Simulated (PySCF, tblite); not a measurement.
**C₅H₃F₂Se radical: geometry, infrared bands and EPR parameters**

What infrared bands and EPR parameters should C₅H₃F₂Se radical (`FC(F)c1c[c]c[se]1`) show?

The runs use tblite 0.8.0 and PySCF 2.14.0, with density-fitted response routines of our own; the level of theory stands in each step. All values are computed, except where a source is named. Atoms count from 0, in the outputs and in this text.

### 1 The molecule as given

11 atoms, charge 0, multiplicity 2; geometry from: force field or distance geometry start.

Bonds of the start (Å): F0–C1 1.39, C1–F2 1.37, C1–C3 1.51, C3–C4 1.35, C4–C5 1.33, C5–C6 1.33, C6–Se7 1.92, Se7–C3 2.03, C1–H8 1.08, C4–H9 1.12, C6–H10 1.10.

### 2 Optimising the geometry with GFN2-xTB

The job: settings as JSON, then the geometry in Å.

```
{"job": {"kind": "relax", "xc": "GFN2-xTB", "basis": "xTB"}, "charge": 0, "multiplicity": 2}
F     -2.102100    -0.562500     1.591500
C     -1.837400    -0.126300     0.300900
F     -2.322500    -1.073100    -0.561400
C     -0.344100    -0.121900     0.087400
C      0.415500     0.922000    -0.318300
C      1.723000     0.756800    -0.467700
C      2.358600    -0.387100    -0.219000
Se     1.001000    -1.619400     0.351000
H     -2.246200     0.848900     0.080700
H     -0.086100     1.903300    -0.540500
H      3.445800    -0.537900    -0.330600
```

Command:

```sh
$ OMP_NUM_THREADS=1 python probes_run.py task.json out
```

The driver reads the jobs from task.json and runs them one after another.

What it wrote:

```text
step      E/eV     max force
  0    -672.68981    4.636
  1    -672.99260    2.078
  2    -673.09852    1.058
  3    -673.19193    0.711
  4    -673.21410    0.447
  5    -673.23680    0.415
  6    -673.25129    0.401
  7    -673.27020    0.395
  8    -673.28166    0.265
  9    -673.28851    0.208
 10    -673.29215    0.185
 11    -673.29487    0.173
 12    -673.29734    0.154
 13    -673.29984    0.141
 14    -673.30259    0.146
 15    -673.30539    0.161
 16    -673.30759    0.189
 17    -673.30913    0.151
 18    -673.31035    0.094
 19    -673.31136    0.092
 20    -673.31225    0.098
 21    -673.31297    0.099
 22    -673.31346    0.059
 23    -673.31372    0.032
 24    -673.31382    0.019
 25    -673.31385    0.011
 26    -673.31386    0.009
```

Hardware: 1 thread of Arm Neoverse V1, shared host.

Step by step:

```csv
step,energy from step 0 (eV),largest force (eV/Å)
0,0.0000,4.6364
1,-0.3028,2.0780
2,-0.4087,1.0580
3,-0.5021,0.7115
4,-0.5243,0.4467
5,-0.5470,0.4154
6,-0.5615,0.4008
7,-0.5804,0.3948
8,-0.5919,0.2649
9,-0.5987,0.2080
10,-0.6023,0.1852
11,-0.6051,0.1729
12,-0.6075,0.1539
13,-0.6100,0.1411
14,-0.6128,0.1463
15,-0.6156,0.1606
16,-0.6178,0.1890
17,-0.6193,0.1512
18,-0.6205,0.0936
19,-0.6216,0.0925
20,-0.6224,0.0978
21,-0.6232,0.0991
22,-0.6236,0.0589
23,-0.6239,0.0320
24,-0.6240,0.0187
25,-0.6240,0.0114
26,-0.6241,0.0086
```

Distances of close pairs at the start and the end, largest changes first:

```csv
bond,before (Å),after (Å),change (Å)
C3–Se7,2.030,1.878,-0.152
C4–C5,1.326,1.400,+0.073
C4–H9,1.124,1.076,-0.049
C6–H10,1.103,1.071,-0.032
F0–C1,1.388,1.359,-0.028
C1–C3,1.508,1.487,-0.021
C1–H8,1.080,1.101,+0.021
C5–C6,1.332,1.314,-0.018
```

The next job starts from the end point, and lists it.

### 3 Vibrational analysis with GFN2-xTB

The job: settings as JSON, then the geometry in Å.

```
{"job": {"kind": "ir", "xc": "GFN2-xTB", "basis": "xTB"}, "charge": 0, "multiplicity": 2}
F     -1.987304    -0.614378     1.553827
C     -1.728722    -0.187563     0.289266
F     -2.270871    -1.131437    -0.526290
C     -0.264689    -0.062298     0.059026
C      0.399004     1.055065    -0.360572
C      1.772938     0.818251    -0.482737
C      2.286997    -0.359764    -0.209352
Se     0.859843    -1.540409     0.336804
H     -2.276182     0.754297     0.128745
H     -0.078823     1.995527    -0.570149
H      3.293234    -0.724620    -0.244531
```

What it wrote:

```text
mode    cm-1     km/mol
  1     -17.3      1.85
  2     119.3      0.16
  3     124.8      6.66
  4     273.2      0.08
  5     307.6      5.43
  6     434.4     10.69
  7     457.6      0.23
  8     498.0      2.71
  9     534.4      2.82
 10     546.8      3.82
 11     609.3     33.51
 12     701.5     20.45
 13     719.7     28.49
 14     800.8     12.53
 15     983.9    192.62
 16    1002.5      6.14
 17    1026.5     37.64
 18    1084.0     66.83
 19    1131.6     23.33
 20    1232.6     40.52
 21    1245.8     10.55
 22    1282.7     21.53
 23    1465.7     25.53
 24    1570.1     33.02
 25    2891.7     29.72
 26    3121.6      6.63
 27    3154.8      0.37
```

Hardware: 1 thread of Arm Neoverse V1, shared host.

The strongest bands and the atoms that carry them (share of the mass-weighted mode):

```
cm⁻¹  km/mol                                atoms
 609    33.5   C1 22 %, C6 17 %, C5 13 %, F2 13 %
 720    28.5            C5 37 %, C4 24 %, C1 14 %
 984   192.6            C1 63 %, F2 18 %, F0 15 %
1026    37.6  C1 38 %, H10 16 %, F0 13 %, F2 11 %
1084    66.8                     H9 49 %, C1 11 %
1233    40.5            H8 44 %, C4 17 %, C5 12 %
1570    33.0                     C5 53 %, C6 30 %
2892    29.7                              H8 93 %
```

### 4 EPR parameters: B3LYP/def2-TZVP-core+pcH-1

The job, as its differences from that of step 3:

```diff
@@ -1,2 +1,2 @@
-{"job": {"kind": "ir", "xc": "GFN2-xTB", "basis": "xTB"}, "charge": 0, "multiplicity": 2}
+{"job": {"kind": "epr", "basis": "pcH-1"}, "charge": 0, "multiplicity": 2}
 F     -1.987304    -0.614378     1.553827
```

With the program's defaults for keys left out, this is: UKS B3LYP, def2-TZVP-core on Se, pcH-1 on C F H, non-relativistic, mean-field spin-orbit, GIAO.

What it wrote:

```text
UKS, coarse grid
  cycle   1  E = -2793.40014790  |g| = 1.55e+00
  cycle   2  E = -2793.23269249  |g| = 1.07e+00
  cycle   3  E = -2793.37922188  |g| = 6.26e-01
  cycle   4  E = -2793.51319620  |g| = 2.01e-01
  cycle   5  E = -2793.53652948  |g| = 4.93e-02
  cycle   6  E = -2793.53739128  |g| = 1.24e-02
  cycle   7  E = -2793.53742730  |g| = 8.88e-03
  cycle   8  E = -2793.53747219  |g| = 1.89e-03
  cycle   9  E = -2793.53747631  |g| = 1.13e-03
  cycle  10  E = -2793.53747737  |g| = 6.46e-04
UKS, final grid
  cycle   1  E = -2793.53751612  |g| = 7.68e-04
  cycle   2  E = -2793.53751577  |g| = 1.30e-03
  cycle   3  E = -2793.53751668  |g| = 2.60e-04
  cycle   4  E = -2793.53751675  |g| = 1.65e-04
  cycle   5  E = -2793.53751686  |g| = 8.16e-05
  cycle   6  E = -2793.53751686  |g| = 3.02e-05
  cycle   7  E = -2793.53751686  |g| = 1.29e-05
E = -2793.53751686 Eh   <S^2> = 0.7585 (exact 0.7500)
g shifts (ppm)      1          2          3
  rmc          -180       -180       -180
  gc            -10         46          6
  oz_so       -6674      -6121        730
  total       -6864      -6255        556
hyperfine (MHz)  atom isotope    a_iso     a_fc   dipolar eigenvalues
    0   19F      12.22      12.45     -7.92     -4.97     12.90
    1   13C       5.54       5.53     -0.94     -0.70      1.64
    2   19F      10.44      10.59     -7.27     -4.19     11.46
    3   13C      62.12      62.17     -4.04      0.08      3.96
    4   13C      45.69      45.42     -9.55     -2.76     12.31
    5   13C     378.66     380.80    -75.70    -59.27    134.97
    6   13C      42.96      43.15    -13.75     -3.51     17.26
    7  77Se     -11.38     -11.49    -80.44    -77.50    157.94
    8    1H      -0.72      -0.73     -1.33     -0.83      2.17
    9    1H      21.40      21.41     -6.12     -4.96     11.08
   10    1H      43.76      43.88     -4.95     -4.31      9.27
```

Run time: 3 min. Hardware: 1 thread of Arm Neoverse V1, shared host; peak memory 1.2 GiB.

Principal g values 1.99545, 1.99606, 2.00288; g(iso) = 1.99813, against 2.00232 for a free electron.

Hyperfine couplings; where a row names several nuclei, a(iso) is their mean (it holds for fast rotation or exchange) and the dipolar term the largest among them:

| nuclei | isotope | a(iso) (MHz) | a(iso) (G, at g = 2.0023) | largest dipolar term (MHz) |
| --- | --- | --- | --- | --- |
| C5 | 13C | 378.7 | 135.1 | 135.0 |
| C3 | 13C | 62.1 | 22.2 | -4.0 |
| C4 | 13C | 45.7 | 16.3 | 12.3 |
| H10 | 1H | 43.8 | 15.6 | 9.3 |
| C6 | 13C | 43.0 | 15.3 | 17.3 |
| H9 | 1H | 21.4 | 7.6 | 11.1 |
| Se7 | 77Se | -11.4 | -4.1 | 157.9 |
| F0, F2 | 19F | 11.3 | 4.0 | 12.9 |
| C1 | 13C | 5.5 | 2.0 | 1.6 |
| H8 | 1H | -0.7 | -0.3 | 2.2 |

Mulliken spin populations:

```csv
atom,value (e)
F0,0.00
C1,0.00
F2,0.00
C3,0.05
C4,-0.04
C5,0.94
C6,-0.13
Se7,0.14
H8,0.00
H9,0.01
H10,0.02
```

In first order the couplings over 0.8 MHz of 1H, 19F give 12 distinct lines over 31.3 G, if the averaged nuclei exchange fast.

The fields below are evaluated on a grid from the run's orbitals.

ELF in a plane through or near 9 of the atoms.

Ten even steps from ' ' (0.00) to '@' (1.00):
```
                                                        
                                                        
                    ..::::::                            
                  ..==**##**--                          
                  --**%%%%%%**::                        
                  ==++::::++**::                        
        --##++....==::##**::==..                        
      --@@@@@@%%**##++--==--**::  ....                  
      ++@@@@@@@@--++##--==%%##++**----::                
      ::%%@@@@##++::++..--++::++@@::----..              
          ::::==%%%%++--==%%::==%%**%%@@##::            
            ..++##--..%%--++%%--::**@@@@@@@@..          
            --##%%::==%%==::++::  ==@@@@@@@@..          
          ..++%%@@%%**==##@@@@%%    **@@@@--            
            ==####**::..%%@@@@@@--    ....              
              ::::..    ##@@@@@@--                      
                        ::##%%++                        
                                                        
                                                        
                                                        
```
The map spans 11.8 Å across and 9.4 Å up, centred on the molecule. Atoms in the plane (x, y in Å): C1 (1.8, 0.2), C3 (0.3, 0.1), C4 (-0.4, -1.1), C5 (-1.8, -0.9), C6 (-2.3, 0.4), Se7 (-0.8, 1.6), H8 (2.3, -0.8), H9 (0.0, -2.1), H10 (-3.3, 0.7).

On the surface of density 0.002 e/bohr³ the electrostatic potential runs from -0.81 V near F2 to 1.48 V near H8.

The spin density lies nearest to C5 70 %; Se7 12 %; C6 7 % (beta excess).

### 5 Results

```
                                 quantity                 value
strongest single infrared mode (GFN2-xTB)  984 cm⁻¹, 193 km/mol
             zero-point energy (GFN2-xTB)         39.1 kcal/mol
                           g(iso) (B3LYP)               1.99813
                                     ⟨S²⟩    0.758 (exact 0.75)
       largest a(iso) (averaged by class)  13C on C5, 378.7 MHz
    surface potential, least and greatest    -0.81 V and 1.48 V
```

**Reading.** The optimisation took 26 steps and gained 0.624 eV; among the close pairs (by a distance rule), C3–Se7 changed most, from 2.030 to 1.878 Å. The lowest mode is slightly imaginary (17i cm⁻¹), a soft motion within the noise of the Hessian, so the minimum is not strictly shown. The strongest single mode, at 984 cm⁻¹, moves mainly C1. Unscaled tight-binding wavenumbers are off by several per cent, some by more. Its intensities can rank the bands wrongly. Most of the unpaired spin sits on C5 (0.94 e). The isotropic g lies 4.2 ppt below the free-electron value. The hyperfine terms hold no scalar relativity, which the heavier nuclei need.
